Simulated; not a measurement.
# MgGeAs2: a trial structure relaxed, part 2 of 2

Aim: relax MgGeAs2 from this start, layered alpha-NaFeO2 type (R-3m, No. 166), and see where it ends.

DFT PBEsol, scalar-relativistic, plane waves, PAW.

## 4. The relaxation


input.yaml reads:

```yaml
crystal:
  lattice:
    - [1.8347239163, 1.059278347, 6.7538041991]
    - [-1.8347239163, 1.059278347, 6.7538041991]
    - [0.0, -2.118556694, 6.7538041991]
  atoms:
    - { symbol: Mg, position: [0.5, 0.5, 0.5] }
    - { symbol: Ge, position: [0.0, 0.0, 0.0] }
    - { symbol: As, position: [0.2558760961, 0.2558760961, 0.2558760961] }
    - { symbol: As, position: [0.7441239039, 0.7441239039, 0.7441239039] }
basis:
  ecutwfc: 420
kpoints:
  mp_grid: { grid: [12, 12, 12] }
hamiltonian:
  xc: pbesol
scf:
  occupations: { method: gaussian, width: 0.1 }
output:
  forces: true
  stress: true
  eigenvalues: true
relax:
  adjacent_minimum: "off"
  f_tol: 0.01
  max_steps: 80
  cell: { stress_tol: 0.05 }
```

Run with:

```bash
dft run input.yaml --threads 1 --pin off --max-ram 2560MiB --backend cpu --events-out ev --progress --plain --runs-dir out
```

The program printed:

```text
Warning: RAYON_NUM_THREADS=1 ignored (pool sized by the plan → 1); use --threads N
basis.fft_grid_basis auto: the FFT boxes are laid along the combinations [[1, 0, -1], [0, 1, -1], [0, 0, 1]] of the cell's own vectors, 3.669, 3.669 and 7.078 Å long. The dense box has 25×25×48 points. Along the cell's own vectors, as sized, it would have 48×48×48, 3.69 times as many. Of the 12 symmetry operations that the crystal satisfies within crystal.symmetry.tolerance (time reversal apart; of a slab, those that keep its plane) the dense box along the cell's own vectors carries 12, and the one as laid loses 8 of those. basis.fft_grid_basis: typed keeps the cell's own vectors: state it where this run's energies or levels are differenced outside the engine with another run's, or held beside a run that keeps those vectors.
Engine: dft, aarch64-unknown-linux-gnu
Pseudopotentials: kind: paw
Pseudopotential: Mg, paw, valence charge 10, recommended cutoff 420 eV (normal), Mg.paw
Pseudopotential: Ge, paw, valence charge 14, recommended cutoff 420 eV (normal), Ge.paw
Pseudopotential: As, paw, valence charge 15, recommended cutoff 420 eV (normal), As.paw
Functional definition: PBEsol
  exchange = pbesol_x
  correlation = pbesol_c
Crystal: 4 atoms, lattice volume = 78.755 Å³
Basis set: ecut = 420 eV, 1535 PW (Γ), FFT grids on a1−a3, a2−a3, a3, exchange–correlation on 50×50×96 points (8 copies of the dense FFT grid, shifted against one another)
Bands: 33, of which v1, the nominal top of the filled ones, is band 27 counted from 1 (26 counted from 0)
Symmetry: 12 space group operations
Space group: R-3m (ITA 166), of the structure as read, at distance tolerance 4.3e-5 Å
k-points: 189 of 1728
Non-local potential: Mg, projectors of the file, l = 0: 3, l = 1: 2, l = 2: 1
Non-local potential: Ge, projectors of the file, l = 0: 2, l = 1: 2, l = 2: 3, l = 3: 1
Non-local potential: As, projectors of the file, l = 0: 2, l = 1: 2, l = 2: 3, l = 3: 1
PAW form: soft (Blöchl's): semilocal exchange-correlation on the pseudo side does not see the compensation charge
PAW frozen core: Mg, regenerated for the run's functional, and the local potential with it (the file was generated under x = pbe(κ = 0.804, μ = 0.2195149727645171), c = pbe(β = 0.06672455060314922))
PAW frozen core: Ge, regenerated for the run's functional, and the local potential with it (the file was generated under x = pbe(κ = 0.804, μ = 0.2195149727645171), c = pbe(β = 0.06672455060314922))
PAW frozen core: As, regenerated for the run's functional, and the local potential with it (the file was generated under x = pbe(κ = 0.804, μ = 0.2195149727645171), c = pbe(β = 0.06672455060314922))
PAW one-centre angular grid: Mg, 110 points (default); XC on 64 Gauss nodes
PAW one-centre angular grid: Ge, 590 points (default); XC on 64 Gauss nodes
PAW one-centre angular grid: As, 590 points (default); XC on 64 Gauss nodes
Initial density: superposition of atomic densities (neutral atoms: chi_scale 0, normalization atom), corrected by the library's trained network
Initial wavefunctions: pseudopotential atomic-orbital guess
Functional: x = pbesol(κ = 0.804, μ = 0.12345679012345678), c = pbesol(β = 0.046)
SCF iter   1: F=—  HF=-15792.056594 eV  |F-HF|=—  |Δ(HF+E_count)|=         —  Δρ=3.53e-3  dr2=1.37e-2  ethr=1.77e-3  ⟨swp⟩=5.7  Hψ=24225  notcnv=0  defer=1
preconditioner: auto → Kerker (q_TF=auto, 2.562 Å⁻¹)  [metal: Δε(μ)=0.007 eV  Ē_g=9.154 eV  σ=0.100 eV  W_gap=0.04  n_scr=28 (ndim 8)  ℏωp=16.7 eV  f_vac=0.000  D(μ)=2.60/eV (n_scr^D=22)]
SCF iter   2: F=—  HF=-15792.051672 eV  |F-HF|=—  |Δ(HF+E_count)|=   4.92e-3  Δρ=2.08e-3  dr2=5.25e-3  ethr=2.53e-5  ⟨swp⟩=2.2  Hψ=10835  notcnv=0  defer=1
SCF iter   3: F=—  HF=-15792.050657 eV  |F-HF|=—  |Δ(HF+E_count)|=   1.01e-3  Δρ=7.09e-4  dr2=8.44e-4  ethr=9.73e-6  ⟨swp⟩=2.7  Hψ=10105  notcnv=0  defer=1
SCF iter   4: F=—  HF=-15792.050503 eV  |F-HF|=—  |Δ(HF+E_count)|=   1.55e-4  Δρ=2.58e-4  dr2=1.32e-4  ethr=1.56e-6  ⟨swp⟩=2.8  Hψ=10114  notcnv=0  defer=1
SCF iter   5: F=—  HF=-15792.050492 eV  |F-HF|=—  |Δ(HF+E_count)|=   1.03e-5  Δρ=1.03e-4  dr2=1.84e-5  ethr=2.45e-7  ⟨swp⟩=2.0  Hψ=8356  notcnv=0  defer=1
SCF iter   6: F=—  HF=-15792.050477 eV  |F-HF|=—  |Δ(HF+E_count)|=   1.59e-5  Δρ=4.29e-5  dr2=2.15e-6  ethr=3.40e-8  ⟨swp⟩=2.0  Hψ=8469  notcnv=0  defer=1
SCF iter   7: F=—  HF=-15792.050476 eV  |F-HF|=—  |Δ(HF+E_count)|=   4.48e-7  Δρ=1.56e-5  dr2=2.94e-7  ethr=3.99e-9  ⟨swp⟩=2.0  Hψ=8519  notcnv=0  defer=1
SCF iter   8: F=-15792.050476 eV  HF=-15792.050476 eV  |F-HF|=1.26e-8  |Δ(HF+E_count)|=   4.75e-8  Δρ=3.98e-6  dr2=2.84e-8  ethr=1.85e-10  ⟨swp⟩=7.9  Hψ=26835  notcnv=0
SCF 1 converged in 8 iterations: F = -15792.050476 eV  dr2 = 2.84e-8
relax step   1: F+E_penalty+E_count = -15792.05047602 eV  Δ(F+E_penalty+E_count) = +0.000e0 eV  max|allowed force component| = 1.250e-1 eV/Å  Δτ_max = 0.0000 Å  P = -0.112 GPa  Ω = 78.755 Å³  (8 SCF iters, dr2 threshold 1.00e-7 eV, accepted)
Crystal: 4 atoms, lattice volume = 79.072 Å³
Basis set: ecut = 420 eV, 1553 PW (Γ), FFT grids on a1−a3, a2−a3, a3, exchange–correlation on 50×50×96 points (8 copies of the dense FFT grid, shifted against one another)
Initial density: handed on by an earlier stage of this run
Initial wavefunctions: those handed on with the density
iter 1 solved again at ethr=4.61e-6 eV; its pass at ethr=3.10e-3 eV (dr2=2.49e-3 eV) is discarded
SCF iter   1: F=—  HF=-15792.057501 eV  |F-HF|=—  |Δ(HF+E_count)|=         —  Δρ=1.51e-3  dr2=2.41e-3  ethr=4.61e-6  ⟨swp⟩=1.9  Hψ=31530  notcnv=0
preconditioner: auto → Kerker (q_TF=auto, 2.560 Å⁻¹)  [metal: Δε(μ)=0.003 eV  Ē_g=9.182 eV  σ=0.100 eV  W_gap=0.02  n_scr=28 (ndim 8)  ℏωp=16.7 eV  f_vac=0.000  D(μ)=2.47/eV (n_scr^D=22)]
SCF iter   2: F=—  HF=-15792.057279 eV  |F-HF|=—  |Δ(HF+E_count)|=   2.22e-4  Δρ=9.47e-4  dr2=1.25e-3  ethr=4.46e-6  ⟨swp⟩=1.0  Hψ=6237  notcnv=0
SCF iter   3: F=—  HF=-15792.057057 eV  |F-HF|=—  |Δ(HF+E_count)|=   2.22e-4  Δρ=1.70e-4  dr2=5.37e-5  ethr=2.32e-6  ⟨swp⟩=2.2  Hψ=7635  notcnv=0
SCF iter   4: F=—  HF=-15792.057018 eV  |F-HF|=—  |Δ(HF+E_count)|=   3.93e-5  Δρ=1.16e-4  dr2=1.41e-5  ethr=9.95e-8  ⟨swp⟩=2.0  Hψ=10598  notcnv=0
SCF iter   5: F=—  HF=-15792.057016 eV  |F-HF|=—  |Δ(HF+E_count)|=   1.56e-6  Δρ=3.04e-5  dr2=1.23e-6  ethr=2.60e-8  ⟨swp⟩=3.0  Hψ=10637  notcnv=0
SCF iter   6: F=-15792.057016 eV  HF=-15792.057016 eV  |F-HF|=7.95e-8  |Δ(HF+E_count)|=   1.38e-7  Δρ=9.67e-6  dr2=1.23e-7  ethr=7.41e-10  ⟨swp⟩=5.2  Hψ=26981  notcnv=0
SCF 2 converged in 6 iterations: F = -15792.057016 eV  dr2 = 1.23e-7
relax step   2: F+E_penalty+E_count = -15792.05701626 eV  Δ(F+E_penalty+E_count) = -6.540e-3 eV  max|allowed force component| = 3.734e-2 eV/Å  Δτ_max = 0.0224 Å  P = -0.138 GPa  Ω = 79.072 Å³  energy of the carried Pulay correction = -4.398e-5 eV  (6 SCF iters, dr2 threshold 4.00e-7 eV, accepted)
Crystal: 4 atoms, lattice volume = 78.865 Å³
Basis set: ecut = 420 eV, 1541 PW (Γ), FFT grids on a1−a3, a2−a3, a3, exchange–correlation on 50×50×96 points (8 copies of the dense FFT grid, shifted against one another)
iter 1 solved again at ethr=2.70e-7 eV; its pass at ethr=3.10e-3 eV (dr2=1.46e-4 eV) is discarded
SCF iter   1: F=—  HF=-15792.057416 eV  |F-HF|=—  |Δ(HF+E_count)|=         —  Δρ=2.77e-4  dr2=1.45e-4  ethr=2.70e-7  ⟨swp⟩=2.0  Hψ=28539  notcnv=0
preconditioner: auto → Kerker (q_TF=auto, 2.561 Å⁻¹)  [metal: Δε(μ)=0.002 eV  Ē_g=9.185 eV  σ=0.100 eV  W_gap=0.01  n_scr=28 (ndim 8)  ℏωp=16.7 eV  f_vac=0.000  D(μ)=2.54/eV (n_scr^D=22)]
SCF iter   2: F=—  HF=-15792.057401 eV  |F-HF|=—  |Δ(HF+E_count)|=   1.47e-5  Δρ=1.71e-4  dr2=7.39e-5  ethr=2.69e-7  ⟨swp⟩=1.0  Hψ=6237  notcnv=0
SCF iter   3: F=—  HF=-15792.057366 eV  |F-HF|=—  |Δ(HF+E_count)|=   3.53e-5  Δρ=3.32e-5  dr2=2.43e-6  ethr=1.37e-7  ⟨swp⟩=2.0  Hψ=6800  notcnv=0
SCF iter   4: F=—  HF=-15792.057365 eV  |F-HF|=—  |Δ(HF+E_count)|=   4.04e-7  Δρ=1.26e-5  dr2=1.98e-7  ethr=4.50e-9  ⟨swp⟩=2.3  Hψ=8409  notcnv=0
SCF iter   5: F=-15792.057365 eV  HF=-15792.057365 eV  |F-HF|=2.92e-8  |Δ(HF+E_count)|=   4.00e-8  Δρ=3.86e-6  dr2=2.23e-8  ethr=1.61e-10  ⟨swp⟩=5.6  Hψ=26098  notcnv=0
SCF 3 converged in 5 iterations: F = -15792.057365 eV  dr2 = 2.23e-8
relax step   3: F+E_penalty+E_count = -15792.05736527 eV  Δ(F+E_penalty+E_count) = -3.490e-4 eV  max|allowed force component| = 3.241e-3 eV/Å  Δτ_max = 0.0055 Å  P = -0.003 GPa  Ω = 78.865 Å³  energy of the carried Pulay correction = -1.517e-5 eV  (5 SCF iters, dr2 threshold 8.71e-8 eV, accepted)
Initial wavefunctions: pseudopotential atomic-orbital guess (no wavefunctions were taken with the density)
iter 1 solved again at ethr=4.22e-8 eV; its pass at ethr=3.10e-3 eV (dr2=2.28e-5 eV) is discarded
SCF iter   1: F=—  HF=-15792.057310 eV  |F-HF|=—  |Δ(HF+E_count)|=         —  Δρ=3.42e-4  dr2=1.94e-6  ethr=4.22e-8  ⟨swp⟩=3.1  Hψ=41453  notcnv=0
preconditioner: auto → Kerker (q_TF=auto, 2.561 Å⁻¹)  [metal: Δε(μ)=0.009 eV  Ē_g=9.186 eV  σ=0.100 eV  W_gap=0.05  n_scr=28 (ndim 8)  ℏωp=16.7 eV  f_vac=0.000  D(μ)=2.54/eV (n_scr^D=22)]
SCF iter   2: F=—  HF=-15792.057364 eV  |F-HF|=—  |Δ(HF+E_count)|=   5.35e-5  Δρ=1.73e-4  dr2=5.05e-7  ethr=3.59e-9  ⟨swp⟩=1.0  Hψ=6237  notcnv=0
SCF iter   3: F=—  HF=-15792.057388 eV  |F-HF|=—  |Δ(HF+E_count)|=   2.38e-5  Δρ=2.41e-6  dr2=3.94e-9  ethr=9.35e-10  ⟨swp⟩=1.0  Hψ=6237  notcnv=0
SCF iter   4: F=—  HF=-15792.057388 eV  |F-HF|=—  |Δ(HF+E_count)|=  1.20e-10  Δρ=8.79e-7  dr2=2.11e-9  ethr=7.29e-12  ⟨swp⟩=2.3  Hψ=10803  notcnv=0
SCF iter   5: F=—  HF=-15792.057388 eV  |F-HF|=—  |Δ(HF+E_count)|=  3.06e-10  Δρ=3.58e-7  dr2=4.05e-10  ethr=3.90e-12  ⟨swp⟩=2.8  Hψ=10281  notcnv=0
SCF iter   6: F=-15792.057388 eV  HF=-15792.057388 eV  |F-HF|=1.09e-11  |Δ(HF+E_count)|=  9.82e-11  Δρ=1.02e-7  dr2=1.36e-11  ethr=1.00e-12  ⟨swp⟩=3.0  Hψ=25511  notcnv=0
SCF 4 converged in 6 iterations: F = -15792.057388 eV  dr2 = 1.36e-11
relax step   4: F+E_penalty+E_count = -15792.05738776 eV  Δ(F+E_penalty+E_count) = -2.249e-5 eV  max|allowed force component| = 3.209e-3 eV/Å  Δτ_max = 0.0000 Å  P = -0.002 GPa  Ω = 78.865 Å³  stress off target by 2.16e-2 GPa  SCF on the basis re-selected at this cell (its energy is not comparable with the rows above)  (6 SCF iters)
basis re-selected at this cell: Δ(F+E_penalty+E_count) = -2.249e-5 eV, ΔP = +0.000 GPa vs the last step (what re-selecting the basis moved, of the pressure what is left beyond the Pulay correction that the steps carried, after the strain that the cell walked since its last selection, with what the two solves' SCF thresholds leave and, on support functions, any second-order correction that the steps lacked; it is no measure of the basis error at this ecutwfc). This SCF's stress stands 2.16e-2 GPa from its target on what of the cell is left free (relax.cell.stress_tol is 5.00e-2 GPa) and its largest allowed force component is 3.21e-3 eV/Å (relax.f_tol is 1.00e-2 eV/Å): within both
SCF converged after 6 iterations
Free energy (F): -15792.057388 eV
Harris-Foulkes:  -15792.057388 eV  (|F-HF|=1.09e-11)
Internal energy: -15792.044699 eV  (E = F + TS)
E sigma→0 (E₀):  -15792.051043 eV
Entropy (-TS):   -0.012689 eV (-3.172 meV/atom)
Fermi energy:    9.672201 eV
--- Per-component energies (eV) ---
  E_band       = -916.154821
  E_kinetic    = 394.445413
  E_local      = -7169.481442  (includes V_loc(G=0)·N_el)
  E_nonlocal   = -821.662026
  E_hartree    = 3408.825793
  E_xc         = -261.950615
  E_vxc        = -261.630333  (∫ρ·V_xc dr)
  E_paw        = -5845.027789  (= ΣΔE_a)
  E_vpaw       = 124.521517  (= ΣTr[D̂ρ^β])
  E_aug_tail   = 0.000292  (compensation charges beyond the density's cutoff)
  E_ewald      = -5500.103982
  E_core_change = 2.909656  (= ΣΔE_core)
  E_smearing   = -0.012689  (= −TS)
  E_closure    = -0.000000  (closes the sum)
  Σ components = -15792.057388   (vs F -15792.057388, Δ=0.00e0)
--- Forces (eV/Å), atoms counted from 1 ---
  atom   1  Mg     0.00000000     0.00000000    -0.00000000
  atom   2  Ge     0.00000000     0.00000000     0.00000000
  atom   3  As     0.00000000     0.00000000    -0.00320902
  atom   4  As    -0.00000000    -0.00000000     0.00320902
  max |Σ_I F_I| component: 5.09e-31 eV/Å
--- Stress (GPa, compression-positive) ---
        0.007674       0.000000      -0.000000
        0.000000       0.007674       0.000000
       -0.000000       0.000000      -0.021634
  P = ⅓ Tr σ = -0.0021 GPa (-0.021 kbar)
--- Band table (eV; the first three rows and the last of 189) ---
  k-point 0: bands = ["-65.8334", "-32.7789", "-32.7789", "-32.7681", "-25.5002", "-25.5002", "-25.5001", "-25.5001", "-25.4793", "-25.4793", "-25.4773", "-25.4773", "-25.4671", "-25.4662", "-14.8998", "-14.8998", "-14.8869", "-14.8815", "-14.8815", "-3.7869", "-1.4134", "2.1868", "8.9457", "9.5763", "9.6701", "9.6701", "10.1161", "10.1161", "12.7492", "13.2098", "13.2098", "14.7240", "16.5552"]
  k-point 1: bands = ["-65.8334", "-32.7792", "-32.7790", "-32.7681", "-25.5002", "-25.5001", "-25.5000", "-25.4998", "-25.4794", "-25.4793", "-25.4775", "-25.4773", "-25.4670", "-25.4661", "-14.9006", "-14.8994", "-14.8865", "-14.8818", "-14.8812", "-3.6958", "-1.3505", "2.2626", "8.2016", "8.9247", "9.2970", "9.3509", "10.1994", "10.8519", "12.6297", "13.4238", "13.5168", "15.1429", "16.3849"]
  k-point 2: bands = ["-65.8334", "-32.7800", "-32.7792", "-32.7680", "-25.5003", "-25.5000", "-25.4993", "-25.4992", "-25.4795", "-25.4793", "-25.4778", "-25.4774", "-25.4666", "-25.4658", "-14.9028", "-14.8984", "-14.8853", "-14.8822", "-14.8802", "-3.4249", "-1.1701", "2.4590", "6.7507", "8.0648", "8.7060", "8.8771", "10.0700", "11.2988", "12.2613", "13.9461", "14.0906", "15.1243", "16.0419"]
  k-point 188: bands = ["-65.8334", "-32.7789", "-32.7789", "-32.7681", "-25.5002", "-25.5002", "-25.5000", "-25.5000", "-25.4790", "-25.4790", "-25.4776", "-25.4776", "-25.4668", "-25.4665", "-14.8998", "-14.8998", "-14.8869", "-14.8815", "-14.8815", "-3.6127", "-1.9589", "3.7165", "5.8649", "9.5279", "9.5279", "10.2864", "10.2864", "11.5679", "12.7044", "13.2871", "13.2871", "16.0491", "16.0546"]
--- Relaxed structure (3 steps of the walk, 3 accepted, 1 SCFs on fresh bases) ---
  F+E_penalty+E_count = -15792.05738776 eV   max|allowed force component| = 3.209e-3 eV/Å   (the final SCF, on the basis selected at the relaxed cell)
  cell:  # Å, volume = 78.8645 Å³
    - [1.8498602828826995, 1.0680173322855242, 6.652933450107509]
    - [-1.8498602828826995, 1.0680173322855242, 6.652933450107509]
    - [2.756652202827486e-34, -2.1360346645710484, 6.652933450107509]
  atoms:
    - { symbol: Mg, position: [0.5, 0.5, 0.5] }
    - { symbol: Ge, position: [-7.491496627841122e-20, -7.491496627841117e-20, -7.491496627841127e-20] }
    - { symbol: As, position: [0.25670760347285965, 0.25670760347285965, 0.25670760347285965] }
    - { symbol: As, position: [0.7432923965271404, 0.7432923965271404, 0.7432923965271404] }
```

Run time: 83 s. Hardware: 1 thread of Arm Neoverse V2, shared host; peak memory 0.63 GiB.

Step by step:

| step | energy from step 1 (eV/cell) | largest force component (eV/Å) | pressure (GPa) | volume (Å³) |
| --- | --- | --- | --- | --- |
| 1 | 0.0000 | 0.1250 | -0.11 | 78.76 |
| 2 | -0.0065 | 0.0373 | -0.14 | 79.07 |
| 3 | -0.0069 | 0.0032 | 0.00 | 78.86 |
| 4 | -0.0069 | 0.0032 | 0.00 | 78.86 |

Step 1 is the start. Step 4 repeats the geometry before it on a plane-wave basis chosen anew for that cell, so its energy need not be comparable with the rows above.

Lengths and angles in the start's conventional setting:

|  | before | after | change |
| --- | --- | --- | --- |
| a (Å) | 3.669 | 3.700 | +0.8 % |
| b (Å) | 3.669 | 3.700 | +0.8 % |
| c (Å) | 20.261 | 19.959 | -1.5 % |
| volume (Å³/atom) | 19.69 | 19.72 | +0.1 % |
| shortest distance (Å) | 2.637 | 2.627 | -0.4 % |
| space group (0.01 Å) | R-3m | R-3m | same |

Forces and stress were held to the start's 12 operations: a distortion of lower symmetry was not tested.

## 5. Changed: mp_grid.grid [10, 10, 10], occupations.method methfessel_paxton, occupations.width 0.2

input.yaml reads:

```yaml
crystal:
  lattice:
    - [1.8498602829, 1.0680173323, 6.6529334501]
    - [-1.8498602829, 1.0680173323, 6.6529334501]
    - [0.0, -2.1360346646, 6.6529334501]
  atoms:
    - { symbol: Mg, position: [0.5, 0.5, 0.5] }
    - { symbol: Ge, position: [0.0, 0.0, 0.0] }
    - { symbol: As, position: [0.2567076035, 0.2567076035, 0.2567076035] }
    - { symbol: As, position: [0.7432923965, 0.7432923965, 0.7432923965] }
basis:
  ecutwfc: 420
kpoints:
  mp_grid: { grid: [10, 10, 10] }
hamiltonian:
  xc: pbesol
scf:
  occupations: { method: methfessel_paxton, width: 0.2 }
output:
  forces: true
  eigenvalues: true
  stress: true
```

Run with:

```bash
dft run input.yaml --threads 1 --pin off --max-ram 2560MiB --backend cpu --events-out ev --progress --plain --runs-dir out
```

The program printed, cut to the lines that bear on the results:

```text
Warning: RAYON_NUM_THREADS=1 ignored (pool sized by the plan → 1); use --threads N
[...]
[... 5 set-up lines as earlier in the session ...]
[...]
Crystal: 4 atoms, lattice volume = 78.865 Å³
Basis set: ecut = 420 eV, 1541 PW (Γ), FFT grids on a1−a3, a2−a3, a3, exchange–correlation on 50×50×96 points (8 copies of the dense FFT grid, shifted against one another)
Bands: 33, of which v1, the nominal top of the filled ones, is band 27 counted from 1 (26 counted from 0)
[... 2 set-up lines as earlier in the session ...]
k-points: 116 of 1000
[...]
SCF converged after 8 iterations
Stability not checked: this state was not tested for a lower state beside it, because cold or Methfessel-Paxton smearing, or corrected tetrahedra, fill the levels in a way that the test cannot read (fill_not_monotonic; see scf.lower_state_search)
Free energy (F): -15792.062512 eV
[...]
E sigma→0 (E₀):  -15792.061837 eV
Entropy (-TS):   -0.002697 eV (-0.674 meV/atom)
Fermi energy:    9.629760 eV
[...]
--- Forces (eV/Å), atoms counted from 1 ---
  atom   1  Mg     0.00000000     0.00000000    -0.00000000
  atom   2  Ge     0.00000000    -0.00000000     0.00000000
  atom   3  As     0.00000000     0.00000000    -0.00957990
  atom   4  As     0.00000000    -0.00000000     0.00957990
[...]
--- Stress (GPa, compression-positive) ---
        0.139566       0.000000       0.000000
        0.000000       0.139566      -0.000000
        0.000000      -0.000000      -0.201475
  P = ⅓ Tr σ = 0.0259 GPa (0.259 kbar)
--- Band table (eV; the first three rows and the last of 116) ---
[...]
```

It took 12 s on 1 thread of Arm Neoverse V2, shared host; peak memory 0.49 GiB.

| run | ending | energy change | pressure (GPa) | gap (eV) | force (eV/Å) | cycles | time |
| --- | --- | --- | --- | --- | --- | --- | --- |
| step 4 | converged | 0 | 0.0 | 0.00 | 0.00 | - | 83 s |
| variant | converged | -2.7 meV/atom (σ→0) | 0.0 | 0.00 | 0.01 | 8 | 12 s |

Changing the k-point mesh and smearing moves the energy by -2.7 meV/atom (σ→0 values). More than one kind of setting changed, and this run alone doesn't tell their shares apart.

## 6. Results

This closing draws on all 2 parts. Changes of volume or cell count from the first structure of part 1.

Formation energies count from the elements, computed with the same settings in runs not shown here.

```
                          quantity                                                                        value
               cell (conventional)  a = 3.700 Å, b = 3.700 Å, c = 19.959 Å, α = 90.00°, β = 90.00°, γ = 120.00°
                       space group                                                               R-3m (No. 166)
                            volume                                                                19.72 Å³/atom
                   gap on the mesh                                                                 none (metal)
formation energy from the elements                                                               -0.116 eV/atom
```

What this shows: The space group stayed R-3m, and from the first guess the volume went from 24.44 to 19.72 Å³/atom. With -0.12 eV/atom it lies under the elements, which doesn't yet make it stable against other compounds of them.
